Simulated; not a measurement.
# RbH2: one candidate structure, part 2 of 3

Aim: relax RbH2 from this start, 2H molybdenite type (P6_3/mmc, No. 194), and see where it ends.

DFT PBE, scalar-relativistic, plane waves, PAW. The steps go on from the part before.

## 4. The relaxation

File input.yaml:

```yaml
crystal:
  lattice:
    - [5.3412968458, 0.0, 0.0]
    - [-2.6706484229, 4.6256987576, 0.0]
    - [0.0, 0.0, 9.0180711651]
  atoms:
    - { symbol: Rb, position: [0.3333333333, 0.6666666667, 0.25] }
    - { symbol: Rb, position: [0.6666666667, 0.3333333333, 0.75] }
    - { symbol: H, position: [0.3333333333, 0.6666666667, 0.7074471953] }
    - { symbol: H, position: [0.6666666667, 0.3333333333, 0.2074471953] }
    - { symbol: H, position: [0.3333333333, 0.6666666667, 0.7925528047] }
    - { symbol: H, position: [0.6666666667, 0.3333333333, 0.2925528047] }
basis:
  ecutwfc: 420
kpoints:
  mp_grid: { grid: [12, 12, 4] }
hamiltonian:
  xc: pbe
scf:
  occupations: { method: gaussian, width: 0.1 }
output:
  forces: true
  stress: true
  eigenvalues: true
relax:
  adjacent_minimum: "off"
  f_tol: 0.01
  max_steps: 80
  cell: { stress_tol: 0.05 }
```

The run is started by

```sh
dft run input.yaml --threads 1 --pin off --max-ram 2560MiB --backend cpu --events-out ev --progress --plain --runs-dir out
```

What it wrote:

```text
Warning: RAYON_NUM_THREADS=1 ignored (pool sized by the plan → 1); use --threads N
Engine: dft, x86_64-unknown-linux-gnu
Pseudopotentials: kind: paw
Pseudopotential: Rb, paw, valence charge 9, recommended cutoff 420 eV (normal), Rb.paw
Pseudopotential: H, paw, valence charge 1, recommended cutoff 420 eV (normal), H.paw
Functional definition: PBE
  parameter kappa = 0.804
  parameter beta = 0.06672455060314922
  exchange = pbe_x(kappa = kappa, mu = beta*pi^2/3)
  correlation = pbe_c(beta = beta)
Crystal: 6 atoms, lattice volume = 222.812 Å³
Basis set: ecut = 420 eV, 4333 PW (Γ), exchange–correlation on 72×72×128 points (8 copies of the dense FFT grid, shifted against one another)
Bands: 17, of which v1, the nominal top of the filled ones, is band 11 counted from 1 (10 counted from 0)
Symmetry: 24 space group operations
Space group: P63/mmc (ITA 194), of the structure as read, at distance tolerance 6.1e-5 Å
k-points: 57 of 576
Non-local potential: Rb, projectors of the file, l = 0: 3, l = 1: 2, l = 2: 2
Non-local potential: H, projectors of the file, l = 0: 2, l = 1: 1
PAW form: soft (Blöchl's): semilocal exchange-correlation on the pseudo side does not see the compensation charge
PAW one-centre angular grid: Rb, 110 points (default); XC on 64 Gauss nodes
PAW one-centre angular grid: H, 110 points (default); XC on 64 Gauss nodes
Initial density: superposition of atomic densities (neutral atoms: chi_scale 0, normalization atom), corrected by the library's trained network
Initial wavefunctions: pseudopotential atomic-orbital guess
Functional: x = pbe(κ = 0.804, μ = 0.2195149727645171), c = pbe(β = 0.06672455060314922)
SCF iter   1: F=—  HF=-6597.541501 eV  |F-HF|=—  |Δ(HF+E_count)|=         —  Δρ=4.58e-3  dr2=1.77e-1  ethr=1.77e-3  ⟨swp⟩=7.7  Hψ=6232  notcnv=0
preconditioner: auto → Kerker (q_TF=auto, 1.855 Å⁻¹)  [metal: Δε(μ)=0.039 eV  Ē_g=2.131 eV  σ=0.100 eV  W_gap=0.22  n_scr=22 (ndim 8)  ℏωp=3.5 eV  f_vac=0.000  D(μ)=4.58/eV (n_scr^D=22)]
SCF iter   2: F=—  HF=-6597.525463 eV  |F-HF|=—  |Δ(HF+E_count)|=   1.60e-2  Δρ=3.36e-3  dr2=1.04e-1  ethr=8.06e-4  ⟨swp⟩=1.0  Hψ=1428  notcnv=0  defer=2
SCF iter   3: F=—  HF=-6597.514435 eV  |F-HF|=—  |Δ(HF+E_count)|=   1.10e-2  Δρ=1.49e-3  dr2=1.90e-2  ethr=4.74e-4  ⟨swp⟩=2.0  Hψ=1269  notcnv=0  defer=2
SCF iter   4: F=—  HF=-6597.515381 eV  |F-HF|=—  |Δ(HF+E_count)|=   9.47e-4  Δρ=3.00e-4  dr2=3.03e-4  ethr=8.63e-5  ⟨swp⟩=2.0  Hψ=1269  notcnv=0  defer=29
SCF iter   5: F=—  HF=-6597.515536 eV  |F-HF|=—  |Δ(HF+E_count)|=   1.55e-4  Δρ=1.19e-4  dr2=7.68e-5  ethr=1.38e-6  ⟨swp⟩=2.7  Hψ=1453  notcnv=0  defer=29
SCF iter   6: F=—  HF=-6597.515687 eV  |F-HF|=—  |Δ(HF+E_count)|=   1.50e-4  Δρ=4.11e-5  dr2=4.73e-6  ethr=3.49e-7  ⟨swp⟩=2.9  Hψ=1579  notcnv=0  defer=59
SCF iter   7: F=—  HF=-6597.515688 eV  |F-HF|=—  |Δ(HF+E_count)|=   1.75e-6  Δρ=1.08e-5  dr2=5.14e-7  ethr=2.15e-8  ⟨swp⟩=2.6  Hψ=1434  notcnv=0  defer=61
SCF iter   8: F=-6597.515689 eV  HF=-6597.515689 eV  |F-HF|=2.91e-8  |Δ(HF+E_count)|=   5.61e-7  Δρ=3.49e-6  dr2=5.14e-8  ethr=4.55e-10  ⟨swp⟩=11.5  Hψ=6288  notcnv=0
SCF 1 converged in 8 iterations: F = -6597.515689 eV  dr2 = 5.14e-8
relax step   1: F+E_penalty+E_count = -6597.51568907 eV  Δ(F+E_penalty+E_count) = +0.000e0 eV  max|allowed force component| = 3.624e-2 eV/Å  Δτ_max = 0.0000 Å  P = +0.094 GPa  Ω = 222.812 Å³  (8 SCF iters, dr2 threshold 1.00e-7 eV, accepted)
Crystal: 6 atoms, lattice volume = 224.641 Å³
Basis set: ecut = 420 eV, 4381 PW (Γ), exchange–correlation on 72×72×128 points (8 copies of the dense FFT grid, shifted against one another)
Initial density: handed on by an earlier stage of this run
Initial wavefunctions: those handed on with the density
iter 1 solved again at ethr=6.98e-7 eV; its pass at ethr=3.10e-3 eV (dr2=1.54e-4 eV) is discarded
SCF iter   1: F=—  HF=-6597.516386 eV  |F-HF|=—  |Δ(HF+E_count)|=         —  Δρ=1.85e-4  dr2=1.02e-4  ethr=6.98e-7  ⟨swp⟩=2.1  Hψ=6368  notcnv=0
preconditioner: auto → Kerker (q_TF=auto, 1.852 Å⁻¹)  [metal: Δε(μ)=0.038 eV  Ē_g=2.134 eV  σ=0.100 eV  W_gap=0.21  n_scr=22 (ndim 8)  ℏωp=3.5 eV  f_vac=0.000  D(μ)=4.43/eV (n_scr^D=22)]
SCF iter   2: F=—  HF=-6597.516366 eV  |F-HF|=—  |Δ(HF+E_count)|=   1.93e-5  Δρ=1.04e-4  dr2=3.87e-5  ethr=4.63e-7  ⟨swp⟩=1.3  Hψ=987  notcnv=0
SCF iter   3: F=—  HF=-6597.516503 eV  |F-HF|=—  |Δ(HF+E_count)|=   1.37e-4  Δρ=2.26e-5  dr2=2.22e-6  ethr=1.76e-7  ⟨swp⟩=2.0  Hψ=1152  notcnv=0
SCF iter   4: F=—  HF=-6597.516504 eV  |F-HF|=—  |Δ(HF+E_count)|=   1.05e-6  Δρ=8.19e-6  dr2=4.09e-7  ethr=1.01e-8  ⟨swp⟩=2.0  Hψ=1155  notcnv=0
SCF iter   5: F=-6597.516504 eV  HF=-6597.516504 eV  |F-HF|=3.37e-8  |Δ(HF+E_count)|=   2.24e-7  Δρ=3.48e-6  dr2=7.55e-8  ethr=3.73e-10  ⟨swp⟩=6.7  Hψ=5158  notcnv=0
SCF 2 converged in 5 iterations: F = -6597.516504 eV  dr2 = 7.55e-8
relax step   2: F+E_penalty+E_count = -6597.51650438 eV  Δ(F+E_penalty+E_count) = -8.153e-4 eV  max|allowed force component| = 1.184e-2 eV/Å  Δτ_max = 0.0013 Å  P = +0.083 GPa  Ω = 224.641 Å³  energy of the carried Pulay correction = -4.569e-4 eV  (5 SCF iters, dr2 threshold 8.21e-8 eV, accepted)
Crystal: 6 atoms, lattice volume = 232.791 Å³
Basis set: ecut = 420 eV, 4537 PW (Γ), exchange–correlation on 72×72×128 points (8 copies of the dense FFT grid, shifted against one another)
iter 1 solved again at ethr=1.09e-5 eV; its pass at ethr=3.10e-3 eV (dr2=2.41e-3 eV) is discarded
SCF iter   1: F=—  HF=-6597.517624 eV  |F-HF|=—  |Δ(HF+E_count)|=         —  Δρ=8.91e-4  dr2=2.37e-3  ethr=1.09e-5  ⟨swp⟩=2.1  Hψ=6893  notcnv=0
preconditioner: auto → Kerker (q_TF=auto, 1.841 Å⁻¹)  [metal: Δε(μ)=0.020 eV  Ē_g=2.104 eV  σ=0.100 eV  W_gap=0.11  n_scr=22 (ndim 8)  ℏωp=3.4 eV  f_vac=0.000  D(μ)=4.48/eV (n_scr^D=22)]
SCF iter   2: F=—  HF=-6597.517154 eV  |F-HF|=—  |Δ(HF+E_count)|=   4.70e-4  Δρ=4.88e-4  dr2=8.55e-4  ethr=1.08e-5  ⟨swp⟩=1.2  Hψ=981  notcnv=0
SCF iter   3: F=—  HF=-6597.516973 eV  |F-HF|=—  |Δ(HF+E_count)|=   1.81e-4  Δρ=1.09e-4  dr2=3.93e-5  ethr=3.89e-6  ⟨swp⟩=2.0  Hψ=1152  notcnv=0
SCF iter   4: F=—  HF=-6597.517034 eV  |F-HF|=—  |Δ(HF+E_count)|=   6.15e-5  Δρ=2.85e-5  dr2=3.89e-6  ethr=1.79e-7  ⟨swp⟩=2.0  Hψ=1173  notcnv=0
SCF iter   5: F=—  HF=-6597.517143 eV  |F-HF|=—  |Δ(HF+E_count)|=   1.08e-4  Δρ=1.08e-5  dr2=1.00e-6  ethr=1.77e-8  ⟨swp⟩=2.0  Hψ=1149  notcnv=0
SCF iter   6: F=—  HF=-6597.517143 eV  |F-HF|=—  |Δ(HF+E_count)|=   4.56e-7  Δρ=3.84e-6  dr2=1.03e-7  ethr=4.55e-9  ⟨swp⟩=1.9  Hψ=1078  notcnv=0
SCF iter   7: F=-6597.517143 eV  HF=-6597.517143 eV  |F-HF|=7.77e-9  |Δ(HF+E_count)|=   5.79e-8  Δρ=1.22e-6  dr2=8.07e-9  ethr=1.47e-10  ⟨swp⟩=6.8  Hψ=5008  notcnv=0
SCF 3 converged in 7 iterations: F = -6597.517143 eV  dr2 = 8.07e-9
relax step   3: F+E_penalty+E_count = -6597.51714320 eV  Δ(F+E_penalty+E_count) = -6.388e-4 eV  max|allowed force component| = 6.606e-3 eV/Å  Δτ_max = 0.0036 Å  P = +0.006 GPa  Ω = 232.791 Å³  energy of the carried Pulay correction = -2.449e-3 eV  (7 SCF iters, dr2 threshold 3.23e-8 eV, accepted)
Basis set: ecut = 420 eV, 4537 PW (Γ), exchange–correlation on 80×80×128 points (8 copies of the dense FFT grid, shifted against one another)
Initial wavefunctions: pseudopotential atomic-orbital guess (no wavefunctions were taken with the density)
iter 1 solved again at ethr=1.11e-7 eV; its pass at ethr=3.10e-3 eV (dr2=2.45e-5 eV) is discarded
SCF iter   1: F=—  HF=-6597.518123 eV  |F-HF|=—  |Δ(HF+E_count)|=         —  Δρ=1.47e-4  dr2=2.27e-6  ethr=1.11e-7  ⟨swp⟩=3.9  Hψ=9436  notcnv=0
preconditioner: auto → Kerker (q_TF=auto, 1.841 Å⁻¹)  [metal: Δε(μ)=0.023 eV  Ē_g=2.100 eV  σ=0.100 eV  W_gap=0.13  n_scr=22 (ndim 8)  ℏωp=3.4 eV  f_vac=0.000  D(μ)=4.49/eV (n_scr^D=22)]
SCF iter   2: F=—  HF=-6597.519488 eV  |F-HF|=—  |Δ(HF+E_count)|=   1.37e-3  Δρ=7.44e-5  dr2=5.57e-7  ethr=1.03e-8  ⟨swp⟩=2.4  Hψ=1394  notcnv=0
SCF iter   3: F=—  HF=-6597.519876 eV  |F-HF|=—  |Δ(HF+E_count)|=   3.89e-4  Δρ=2.43e-6  dr2=5.92e-9  ethr=2.53e-9  ⟨swp⟩=2.2  Hψ=1479  notcnv=0
SCF iter   4: F=—  HF=-6597.519877 eV  |F-HF|=—  |Δ(HF+E_count)|=   2.24e-7  Δρ=4.85e-7  dr2=2.22e-9  ethr=2.69e-11  ⟨swp⟩=2.0  Hψ=1185  notcnv=0
SCF iter   5: F=—  HF=-6597.519877 eV  |F-HF|=—  |Δ(HF+E_count)|=  3.71e-10  Δρ=2.57e-7  dr2=6.39e-10  ethr=1.01e-11  ⟨swp⟩=1.0  Hψ=969  notcnv=0
SCF iter   6: F=—  HF=-6597.519877 eV  |F-HF|=—  |Δ(HF+E_count)|=  2.33e-10  Δρ=1.01e-7  dr2=1.05e-10  ethr=2.90e-12  ⟨swp⟩=1.6  Hψ=1015  notcnv=0
SCF iter   7: F=-6597.519877 eV  HF=-6597.519877 eV  |F-HF|=1.09e-11  |Δ(HF+E_count)|=  3.55e-11  Δρ=5.65e-8  dr2=3.00e-11  ethr=1.00e-12  ⟨swp⟩=5.2  Hψ=4030  notcnv=0
SCF 4 converged in 7 iterations: F = -6597.519877 eV  dr2 = 3.00e-11
relax step   4: F+E_penalty+E_count = -6597.51987665 eV  Δ(F+E_penalty+E_count) = -2.733e-3 eV  max|allowed force component| = 5.804e-3 eV/Å  Δτ_max = 0.0000 Å  P = +0.015 GPa  Ω = 232.791 Å³  stress off target by 2.41e-2 GPa  SCF on the basis re-selected at this cell (its energy is not comparable with the rows above)  (7 SCF iters)
basis re-selected at this cell: Δ(F+E_penalty+E_count) = -2.733e-3 eV, ΔP = +0.009 GPa vs the last step (what re-selecting the basis moved, of the pressure what is left beyond the Pulay correction that the steps carried, after the strain that the cell walked since its last selection, with what the two solves' SCF thresholds leave and, on support functions, any second-order correction that the steps lacked; it is no measure of the basis error at this ecutwfc). The dense FFT grid was sized anew with the basis: this SCF ran on 40×40×64 points, the steps before it on 36×36×64, so part of this shift can come from that change (see relax.cell in the input reference). This SCF's stress stands 2.41e-2 GPa from its target on what of the cell is left free (relax.cell.stress_tol is 5.00e-2 GPa) and its largest allowed force component is 5.80e-3 eV/Å (relax.f_tol is 1.00e-2 eV/Å): within both
SCF converged after 7 iterations
Free energy (F): -6597.519877 eV
Harris-Foulkes:  -6597.519877 eV  (|F-HF|=1.09e-11)
Internal energy: -6597.497438 eV  (E = F + TS)
E sigma→0 (E₀):  -6597.508657 eV
Entropy (-TS):   -0.022439 eV (-3.740 meV/atom)
Fermi energy:    1.390424 eV
--- Per-component energies (eV) ---
  E_band       = -279.043630
  E_kinetic    = 436.258188
  E_local      = -1563.782512  (includes V_loc(G=0)·N_el)
  E_nonlocal   = 353.038713
  E_hartree    = 443.951153
  E_xc         = -293.940263
  E_vxc        = -315.859410  (∫ρ·V_xc dr)
  E_paw        = -5238.158671  (= ΣΔE_a)
  E_vpaw       = -76.596098  (= ΣTr[D̂ρ^β])
  E_aug_tail   = -0.004836  (compensation charges beyond the density's cutoff)
  E_ewald      = -734.859210
  E_smearing   = -0.022439  (= −TS)
  E_closure    = -0.000000  (closes the sum)
  Σ components = -6597.519877   (vs F -6597.519877, Δ=0.00e0)
--- Forces (eV/Å), atoms counted from 1 ---
  atom   1  Rb    -0.00000000    -0.00000000     0.00000000
  atom   2  Rb    -0.00000000     0.00000000     0.00000000
  atom   3  H     -0.00000000    -0.00000000    -0.00580381
  atom   4  H     -0.00000000     0.00000000    -0.00580381
  atom   5  H      0.00000000    -0.00000000     0.00580381
  atom   6  H      0.00000000     0.00000000     0.00580381
  max |Σ_I F_I| component: 2.31e-17 eV/Å
--- Stress (GPa, compression-positive) ---
        0.024076      -0.000000       0.000000
        0.000000       0.024076       0.000000
        0.000000       0.000000      -0.003564
  P = ⅓ Tr σ = 0.0149 GPa (0.149 kbar)
--- Band table (eV; the first three rows and the last of 57) ---
  k-point 0: bands = ["-27.6907", "-27.6898", "-11.7746", "-11.7746", "-11.7696", "-11.7696", "-11.7595", "-11.7224", "-7.4213", "-7.3741", "0.7674", "1.1825", "3.1191", "4.1533", "4.1533", "4.3235", "4.3235"]
  k-point 1: bands = ["-27.6906", "-27.6899", "-11.7739", "-11.7739", "-11.7703", "-11.7703", "-11.7542", "-11.7280", "-7.4135", "-7.3803", "0.7969", "1.0768", "3.2663", "3.8956", "4.1435", "4.1435", "4.2627"]
  k-point 2: bands = ["-27.6903", "-27.6903", "-11.7721", "-11.7721", "-11.7721", "-11.7721", "-11.7412", "-11.7412", "-7.3962", "-7.3962", "0.9021", "0.9021", "3.5443", "3.5443", "4.1711", "4.1711", "4.1711"]
  k-point 56: bands = ["-27.6891", "-27.6891", "-11.8313", "-11.8313", "-11.7958", "-11.7958", "-11.7342", "-11.7342", "-7.2635", "-7.2635", "1.8497", "1.8497", "2.2497", "2.2497", "4.1506", "4.1506", "4.2081"]
--- Relaxed structure (3 steps of the walk, 3 accepted, 1 SCFs on fresh bases) ---
  F+E_penalty+E_count = -6597.51987665 eV   max|allowed force component| = 5.804e-3 eV/Å   (the final SCF, on the basis selected at the relaxed cell)
  cell:  # Å, volume = 232.7914 Å³
    - [5.435069660545163, 0.0, 0.0]
    - [-2.7175348302725815, 4.706908397370177, 0.0]
    - [0.0, 0.0, 9.09967714367767]
  atoms:
    - { symbol: Rb, position: [0.3333333333333333, 0.6666666666666666, 0.24999999999999997] }
    - { symbol: Rb, position: [0.6666666666666666, 0.3333333333333333, 0.7499999999999999] }
    - { symbol: H, position: [0.3333333333333333, 0.6666666666666666, 0.7079883559388064] }
    - { symbol: H, position: [0.6666666666666666, 0.3333333333333333, 0.20798835593880646] }
    - { symbol: H, position: [0.3333333333333333, 0.6666666666666666, 0.7920116440611934] }
    - { symbol: H, position: [0.6666666666666666, 0.3333333333333333, 0.2920116440611935] }
```

Run time: 56 s. Hardware: 1 thread of Intel Xeon Platinum 8259CL at 2.50GHz (Skylake/Cascade Lake), shared host; peak memory 0.6 GiB.

Relaxation path:

| step | energy from step 1 (eV/cell) | largest force component (eV/Å) | pressure (GPa) | volume (Å³) |
| --- | --- | --- | --- | --- |
| 1 | 0.0000 | 0.0362 | 0.09 | 222.81 |
| 2 | -0.0008 | 0.0118 | 0.08 | 224.64 |
| 3 | -0.0015 | 0.0066 | 0.01 | 232.79 |
| 4 | -0.0042 | 0.0058 | 0.01 | 232.79 |

Step 1 is the start. Step 4 repeats the geometry before it on a plane-wave basis chosen anew for that cell, so its energy need not be comparable with the rows above.

|  | before | after | change |
| --- | --- | --- | --- |
| a (Å) | 5.341 | 5.435 | +1.8 % |
| b (Å) | 5.341 | 5.435 | +1.8 % |
| c (Å) | 9.018 | 9.100 | +0.9 % |
| volume (Å³/atom) | 37.14 | 38.80 | +4.5 % |
| shortest distance (Å) | 0.767 | 0.765 | -0.4 % |
| space group (0.01 Å) | P6_3/mmc | P6_3/mmc | same |

The run keeps the 24 symmetry operations of the start, so it could not have lowered the symmetry.

## 5. Reference for the rattle test

File input.yaml:

```yaml
crystal:
  lattice:
    - [5.4350696605, 0.0, 0.0]
    - [-2.7175348303, 4.7069083974, 0.0]
    - [0.0, 0.0, 9.0996771437]
  atoms:
    - { symbol: Rb, position: [0.3333333333, 0.6666666667, 0.25] }
    - { symbol: Rb, position: [0.6666666667, 0.3333333333, 0.75] }
    - { symbol: H, position: [0.3333333333, 0.6666666667, 0.7079883559] }
    - { symbol: H, position: [0.6666666667, 0.3333333333, 0.2079883559] }
    - { symbol: H, position: [0.3333333333, 0.6666666667, 0.7920116441] }
    - { symbol: H, position: [0.6666666667, 0.3333333333, 0.2920116441] }
basis:
  ecutwfc: 420
kpoints:
  mp_grid: { grid: [6, 6, 4] }
hamiltonian:
  xc: pbe
scf:
  occupations: { method: gaussian, width: 0.1 }
output:
  forces: true
  stress: true
  eigenvalues: true
```

The run is started by

```sh
dft run input.yaml --threads 1 --pin off --max-ram 2560MiB --backend cpu --events-out ev --progress --plain --runs-dir out
```

What it wrote (excerpt; [...] marks lines left out):

```text
Warning: RAYON_NUM_THREADS=1 ignored (pool sized by the plan → 1); use --threads N
[...]
[... 4 set-up lines as earlier in the session ...]
[...]
Crystal: 6 atoms, lattice volume = 232.791 Å³
[...]
  atom   6  H     -0.00000000    -0.00000000     0.04151171
[...]
--- Stress (GPa, compression-positive) ---
       -0.005154      -0.000000       0.000000
       -0.000000      -0.005154      -0.000000
        0.000000      -0.000000       0.045639
  P = ⅓ Tr σ = 0.0118 GPa (0.118 kbar)
--- Band table (eV; the first three rows and the last of 21) ---
  k-point 0: bands = ["-27.6925", "-27.6915", "-11.7772", "-11.7772", "-11.7722", "-11.7722", "-11.7591", "-11.7220", "-7.4138", "-7.3665", "0.7695", "1.1833", "3.1234", "4.1546", "4.1546", "4.3247", "4.3247"]
[...]
```

Run time: 7.2 s. Hardware: 1 thread of Intel Xeon Platinum 8259CL at 2.50GHz (Skylake/Cascade Lake), shared host; peak memory 0.48 GiB.

(Part 2 of 3 ends here.)
